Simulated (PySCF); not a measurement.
# [Eu(NH3)]3+: how settings move a single point

Which settings matter for [Eu(NH3)]3+? Each run alters one on purpose. The structure is generated, not taken from experiment.

Computed with PySCF 2.14.0. Level: TPSS, Eu lcecp-1-SVP with ECP52, N def2-SVP, H def2-SVP; scalar-relativistic core potentials, no spin–orbit coupling.

4 further runs of the same task are left out: 2 for a known fault of the program, 1 that didn't finish, 1 set aside as unsound or not needed.

## Step 1: The system as given

5 atoms, charge 3, spin multiplicity 1.

Bond lengths: Eu1–N2 2.379 Å, N2–H3 1.054 Å, N2–H4 1.054 Å, N2–H5 1.054 Å. Angles: Eu1–N2–H3 115.7°, Eu1–N2–H4 115.7°, Eu1–N2–H5 115.7°, H3–N2–H4 102.6°, H3–N2–H5 102.6°, H4–N2–H5 102.6°.

Coordinates:

```
atom     x (Å)     y (Å)     z (Å)
 Eu1   0.00000   0.00000  -0.16461
  N2   0.00000   0.00000   2.21457
  H3   0.94986   0.00004   2.67125
  H4  -0.47496   0.82258   2.67125
  H5  -0.47490  -0.82262   2.67125
```

Formal oxidation states: Eu +3. Each metal's 6 4f electrons lie in its core potential, so multiplicities, spins and levels count the valence alone. An earlier session relaxed this geometry at TPSS, Eu lcecp-1-SVP with ECP52, N def2-SVP, H def2-SVP (singlet, point group C3v).

The sound run used a (50, 194) grid (finer on f atoms), a threshold of 1e-8 and at most 55 cycles, and ended at -90.537652 Eh.

## Step 2: Try 1

Input file run.py (the lines that set the calculation):

```python
mol = gto.M(atom='''
Eu     0.00000     0.00000    -0.18437
N      0.00000     0.00000     2.48032
H      1.06384     0.00004     2.99180
H     -0.53196     0.92129     2.99180
H     -0.53189    -0.92133     2.99180''',
    basis={'Eu': 'lcecp-1-SVP', 'N': 'def2-SVP', 'H': 'def2-SVP'},
    ecp={'Eu': 'lcecp-1-SVP'},
    charge=3, spin=0)
mf = dft.RKS(mol, xc='TPSS')
mf.grids.atom_grid = (50, 194)  # f atoms: unpruned, at least (60, 302)
mf = mf.density_fit()  # fitting sets: Eu AutoAux, N def2-universal-JKFIT, H def2-universal-JKFIT
mf.conv_tol = 1e-08; mf.max_cycle = 55
mf.kernel(dm0)  # dm0: free metal ions and neutral atoms
```

Started as:

```console
$ OMP_NUM_THREADS=2 python run.py
```

What it wrote:

```text
init E= -83.0438259550004
  HOMO = -1.53679742763875  LUMO = -0.969406697834971  gap/eV = 15.43949
cycle= 1 E= -87.8340225604028  delta_E= -4.79  |g|=  3.2  |ddm|= 2.86
  HOMO = -0.800260560966731  LUMO = -0.79272781400812  gap/eV = 0.20498
cycle= 2 E= -72.6520447695054  delta_E= 15.2  |g|= 2.68  |ddm|= 5.52
  HOMO = -1.34578807116294  LUMO = -0.81123899139591  gap/eV = 14.54582
cycle= 3 E= -66.2859134595796  delta_E= 6.37  |g|= 4.87  |ddm|= 8.29
  HOMO = -1.20632055203041  LUMO = -0.923432510312832  gap/eV = 7.69778
cycle= 4 E= -67.2070105026453  delta_E= -0.921  |g|= 4.63  |ddm|= 0.752
  HOMO = -1.177244301691  LUMO = -0.966673832061392  gap/eV = 5.72991
cycle= 5 E= -67.3565581031991  delta_E= -0.15  |g|= 4.59  |ddm|= 0.139
  HOMO = -1.1606389784404  LUMO = -1.00518619539715  gap/eV = 4.23009
cycle= 6 E= -67.3572145769079  delta_E= -0.000656  |g|=  4.6  |ddm|= 0.107
  HOMO = -1.10814596993632  LUMO = -1.10234714334177  gap/eV = 0.15779
cycle= 7 E= -67.9754454036836  delta_E= -0.618  |g|= 5.16  |ddm|= 0.787
  HOMO = -1.10948520608431  LUMO = -1.10633472962419  gap/eV = 0.08573
cycle= 8 E= -68.1346429756391  delta_E= -0.159  |g|=  5.3  |ddm|= 0.113
  HOMO = -1.09377672894204  LUMO = -1.08101390968086  gap/eV = 0.34729
cycle= 9 E= -67.8103446641758  delta_E= 0.324  |g|= 5.01  |ddm|= 0.266
  HOMO = -1.09951173348406  LUMO = -1.0720526723577  gap/eV = 0.74720
cycle= 10 E= -67.4438455717769  delta_E= 0.366  |g|= 4.77  |ddm|= 0.271
  HOMO = -1.09191221567931  LUMO = -1.07116931068732  gap/eV = 0.56444
cycle= 11 E= -67.588536130596  delta_E= -0.145  |g|= 4.83  |ddm|= 0.105
  HOMO = -1.1451309903692  LUMO = -1.06780256369014  gap/eV = 2.10421
cycle= 12 E= -86.4355752690639  delta_E= -18.8  |g|=  3.9  |ddm|= 5.05
cycle= 13 E= -71.314743578445  delta_E= 15.1  |g|= 3.09  |ddm|= 7.05
  HOMO = -1.16253962930844  LUMO = -0.980939751495567  gap/eV = 4.94158
cycle= 14 E= -88.3556410126024  delta_E=  -17  |g|=  2.9  |ddm|= 6.55
  HOMO = -1.23027767477132  LUMO = -0.770375356268341  gap/eV = 12.51458
cycle= 15 E= -89.8684106757898  delta_E= -1.51  |g|= 1.53  |ddm|= 1.21
  HOMO = -1.10271602245584  LUMO = -0.659977456101535  gap/eV = 12.04753
cycle= 16 E= -90.1107141425813  delta_E= -0.242  |g|= 1.26  |ddm|= 0.865
  HOMO = -0.906814584356702  LUMO = -0.732927126153533  gap/eV = 4.73172
cycle= 17 E= -90.4835456318527  delta_E= -0.373  |g|= 0.233  |ddm|= 0.895
  HOMO = -0.885821314626856  LUMO = -0.779780825243425  gap/eV = 2.88551
cycle= 18 E= -90.4980413480243  delta_E= -0.0145  |g|= 0.0955  |ddm|= 0.476
  HOMO = -0.89543143967574  LUMO = -0.77085771326902  gap/eV = 3.38982
cycle= 19 E= -90.5018018297113  delta_E= -0.00376  |g|= 0.00406  |ddm|= 0.144
  HOMO = -0.894953035480288  LUMO = -0.770422619619323  gap/eV = 3.38865
cycle= 20 E= -90.5017967426743  delta_E= 5.09e-06  |g|= 0.00498  |ddm|= 0.00891
  HOMO = -0.89536130108845  LUMO = -0.769894394256345  gap/eV = 3.41413
cycle= 21 E= -90.5018056492752  delta_E= -8.91e-06  |g|= 0.000283  |ddm|= 0.00672
  HOMO = -0.895405530692379  LUMO = -0.769895976303303  gap/eV = 3.41529
cycle= 22 E= -90.5018056661164  delta_E= -1.68e-08  |g|= 0.000124  |ddm|= 0.000381
  HOMO = -0.895389448205908  LUMO = -0.769903300226866  gap/eV = 3.41465
cycle= 23 E= -90.5018056704574  delta_E= -4.34e-09  |g|= 2.15e-05  |ddm|= 0.000154
  HOMO = -0.895398383488672  LUMO = -0.769901735981641  gap/eV = 3.41494
Extra cycle  E= -90.5018056697317  delta_E= 7.26e-10  |g|= 5.67e-05  |ddm|= 7.43e-05
converged SCF energy = -90.5018056697317
```

It took 3.3 s on 2 threads of Arm Neoverse V2, shared host.

Changed: the scale of all coordinates (1.12). It converges in 23 cycles, +0.975 eV from the sound run, with a largest force component of 2.90 eV/Å. The setting is unsound, so these numbers aren't the compound's.

## Step 3: Try 2

Input file run.py (the lines that set the calculation):

```python
mol = gto.M(atom='''
Eu     0.00000     0.00000    -0.16461
N      0.00000     0.00000     2.21457
H      0.94986     0.00004     2.67125
H     -0.47496     0.82258     2.67125
H     -0.47490    -0.82262     2.67125''',
    basis={'Eu': 'lcecp-1-SVP', 'N': 'def2-SVP', 'H': 'def2-SVP'},
    ecp={'Eu': 'lcecp-1-SVP'},
    charge=3, spin=0)
mf = dft.RKS(mol, xc='TPSS')
mf.grids.atom_grid = (50, 194)  # f atoms: unpruned, at least (60, 302)
mf = mf.density_fit()  # fitting sets: Eu AutoAux, N def2-universal-JKFIT, H def2-universal-JKFIT
mf.conv_tol = 1e-05; mf.max_cycle = 55
mf.kernel(dm0)  # dm0: free metal ions and neutral atoms
```

Started as:

```console
$ OMP_NUM_THREADS=2 python run.py
```

What it wrote:

```text
init E= -83.037111627442
  HOMO = -1.58031053952883  LUMO = -0.972291231425792  gap/eV = 16.54505
cycle= 1 E= -88.1703646537894  delta_E= -5.13  |g|= 3.19  |ddm|= 2.97
cycle= 2 E= -74.9806119561513  delta_E= 13.2  |g|=  4.6  |ddm|= 5.36
  HOMO = -1.10846730828762  LUMO = -0.767109420049401  gap/eV = 9.28882
cycle= 3 E= -90.1788004727789  delta_E= -15.2  |g|= 1.04  |ddm|= 4.88
  HOMO = -0.993570214115799  LUMO = -0.787972440990152  gap/eV = 5.59460
cycle= 4 E= -90.5209417019187  delta_E= -0.342  |g|= 0.265  |ddm|= 1.91
  HOMO = -0.952127395638335  LUMO = -0.777304423977417  gap/eV = 4.75718
cycle= 5 E= -90.5366129717618  delta_E= -0.0157  |g|= 0.061  |ddm|= 0.304
  HOMO = -0.958410375190279  LUMO = -0.770667627518892  gap/eV = 5.10874
cycle= 6 E= -90.5375874069101  delta_E= -0.000974  |g|= 0.0143  |ddm|= 0.084
  HOMO = -0.958621538906101  LUMO = -0.773164195945003  gap/eV = 5.04655
cycle= 7 E= -90.5376500906372  delta_E= -6.27e-05  |g|= 0.00285  |ddm|= 0.0204
  HOMO = -0.958938198160102  LUMO = -0.773089673667536  gap/eV = 5.05720
cycle= 8 E= -90.5376521383191  delta_E= -2.05e-06  |g|= 0.000259  |ddm|= 0.00266
  HOMO = -0.958810484393279  LUMO = -0.773103321258528  gap/eV = 5.05335
Extra cycle  E= -90.5376520993929  delta_E= 3.89e-08  |g|= 0.000482  |ddm|= 0.000744
converged SCF energy = -90.5376520993929
```

Run time: 1.9 s. Hardware: 2 threads of Arm Neoverse V2, shared host.

Changed: the SCF threshold (1e-05). It converges in 8 cycles, at the sound run's energy within 0.001 eV, with a largest force component of 0.00 eV/Å. The result survives the change.

## Step 4: Try 3

run.py (the lines that set the calculation), as its differences from that of step 3:

```diff
@@ -12,3 +12,3 @@
 mf = mf.density_fit()  # fitting sets: Eu AutoAux, N def2-universal-JKFIT, H def2-universal-JKFIT
-mf.conv_tol = 1e-05; mf.max_cycle = 55
-mf.kernel(dm0)  # dm0: free metal ions and neutral atoms
+mf.conv_tol = 1e-08; mf.max_cycle = 55
+mf.kernel(dm0)  # dm0: smeared density
```

Started as:

```console
$ OMP_NUM_THREADS=2 python run.py
```

What it wrote:

```text
init E= -90.5097467165908
  HOMO = -0.972617402859495  LUMO = -0.764720755916142  gap/eV = 5.65716
cycle= 1 E= -90.5358788593462  delta_E= -0.0261  |g|= 0.0736  |ddm|= 0.101
  HOMO = -0.939074204293007  LUMO = -0.780077300909662  gap/eV = 4.32653
cycle= 2 E= -90.530890297478  delta_E= 0.00499  |g|= 0.161  |ddm|= 0.255
  HOMO = -0.958063980149973  LUMO = -0.774804470501214  gap/eV = 4.98675
cycle= 3 E= -90.5376330211533  delta_E= -0.00674  |g|= 0.00627  |ddm|= 0.144
  HOMO = -0.958782928868061  LUMO = -0.772961234956267  gap/eV = 5.05647
cycle= 4 E= -90.5376519172457  delta_E= -1.89e-05  |g|= 0.000892  |ddm|= 0.0137
  HOMO = -0.958868426200997  LUMO = -0.773079667073042  gap/eV = 5.05557
cycle= 5 E= -90.5376521571383  delta_E= -2.4e-07  |g|= 9.66e-05  |ddm|= 0.0012
  HOMO = -0.958878803655022  LUMO = -0.773088961518059  gap/eV = 5.05560
cycle= 6 E= -90.5376521592041  delta_E= -2.07e-09  |g|= 1.1e-05  |ddm|= 9.31e-05
  HOMO = -0.958879832930332  LUMO = -0.773088734059555  gap/eV = 5.05563
Extra cycle  E= -90.537652159206  delta_E= -1.9e-12  |g|= 1.06e-05  |ddm|= 1.72e-05
converged SCF energy = -90.537652159206
```

It took 1.7 s on 2 threads of Arm Neoverse V2, shared host.

Changed: the starting guess (smeared density). It converges in 6 cycles, at the sound run's energy within 0.001 eV, with a largest force component of 0.01 eV/Å. The result survives the change.

## Step 5: Try 4

run.py (the lines that set the calculation), as its differences from that of step 4:

```diff
@@ -12,3 +12,3 @@
 mf = mf.density_fit()  # fitting sets: Eu AutoAux, N def2-universal-JKFIT, H def2-universal-JKFIT
-mf.conv_tol = 1e-08; mf.max_cycle = 55
-mf.kernel(dm0)  # dm0: smeared density
+mf.conv_tol = 1e-08; mf.max_cycle = 85
+mf.kernel(dm0)  # dm0: core Hamiltonian
```

Started as:

```console
$ OMP_NUM_THREADS=2 python run.py
```

What it wrote:

```text
init E= -82.0332159340934
cycle= 1 E= -71.8818335844488  delta_E= 10.2  |g|= 3.41  |ddm|= 9.64
  HOMO = -2.02114164378331  LUMO = -1.9670499400506  gap/eV = 1.47191
cycle= 2 E= -44.8765042190271  delta_E=   27  |g|= 6.81  |ddm|= 14.4
  HOMO = -1.50484729818439  LUMO = -1.29812845452394  gap/eV = 5.62511
cycle= 3 E= -64.4247651540732  delta_E= -19.5  |g|= 5.55  |ddm|= 7.38
  HOMO = -1.36430004272501  LUMO = -1.35430030075589  gap/eV = 0.27211
cycle= 4 E= -84.0287597095652  delta_E= -19.6  |g|= 5.04  |ddm|= 6.29
  HOMO = -1.28913103785139  LUMO = -1.24824353745074  gap/eV = 1.11261
cycle= 5 E= -87.9409642567577  delta_E= -3.91  |g|= 3.26  |ddm|= 2.41
  HOMO = -1.21505280820714  LUMO = -1.05987951093356  gap/eV = 4.22248
cycle= 6 E= -89.3299750952038  delta_E= -1.39  |g|= 2.17  |ddm|= 1.06
  HOMO = -1.23149428052224  LUMO = -0.694099741109007  gap/eV = 14.62325
cycle= 7 E= -90.2010127438359  delta_E= -0.871  |g|= 1.14  |ddm|= 1.21
  HOMO = -0.944110710780532  LUMO = -0.757421131694289  gap/eV = 5.08008
cycle= 8 E= -90.5299889917818  delta_E= -0.329  |g|= 0.182  |ddm|= 1.21
  HOMO = -0.978097106133045  LUMO = -0.768126766034031  gap/eV = 5.71358
cycle= 9 E= -90.5317703951397  delta_E= -0.00178  |g|= 0.157  |ddm|= 0.24
  HOMO = -0.95491122955584  LUMO = -0.775427188930529  gap/eV = 4.88401
cycle= 10 E= -90.537360829502  delta_E= -0.00559  |g|= 0.0323  |ddm|= 0.164
  HOMO = -0.959287201175364  LUMO = -0.773148827434345  gap/eV = 5.06508
cycle= 11 E= -90.537649580696  delta_E= -0.000289  |g|= 0.00312  |ddm|= 0.0355
  HOMO = -0.958836822684546  LUMO = -0.773099328158833  gap/eV = 5.05417
cycle= 12 E= -90.5376520866115  delta_E= -2.51e-06  |g|= 0.000529  |ddm|= 0.00348
  HOMO = -0.958877964635889  LUMO = -0.773084569360946  gap/eV = 5.05570
cycle= 13 E= -90.5376521586556  delta_E= -7.2e-08  |g|= 4.52e-05  |ddm|= 0.000533
  HOMO = -0.958879057004403  LUMO = -0.773090038300839  gap/eV = 5.05558
cycle= 14 E= -90.5376521592084  delta_E= -5.53e-10  |g|= 8.63e-06  |ddm|= 5.92e-05
  HOMO = -0.958878885802353  LUMO = -0.77308808644709  gap/eV = 5.05563
Extra cycle  E= -90.5376521592193  delta_E= -1.09e-11  |g|= 6.4e-06  |ddm|= 1.74e-05
converged SCF energy = -90.5376521592193
```

It took 2.5 s on 2 threads of Arm Neoverse V2, shared host.

Changed: the starting guess (bare core Hamiltonian); the cycle limit is 85. It converges in 14 cycles, at the sound run's energy within 0.001 eV, with a largest force component of 0.01 eV/Å. The result survives the change.

## Step 6: Side by side

| run | changed | ending | energy change (eV) | cycles | time | usable |
| --- | --- | --- | --- | --- | --- | --- |
| 1 | the scale of all coordinates | converged | +0.975 | 23 | 3.3 s | no |
| 2 | the SCF threshold | converged | 0.000 | 8 | 1.9 s | yes |
| 3 | the starting guess | converged | 0.000 | 6 | 1.7 s | yes |
| 4 | the starting guess | converged | 0.000 | 14 | 2.5 s | yes |

3 of 4 altered runs give a usable result. 1 ended normally with numbers unfit to quote.
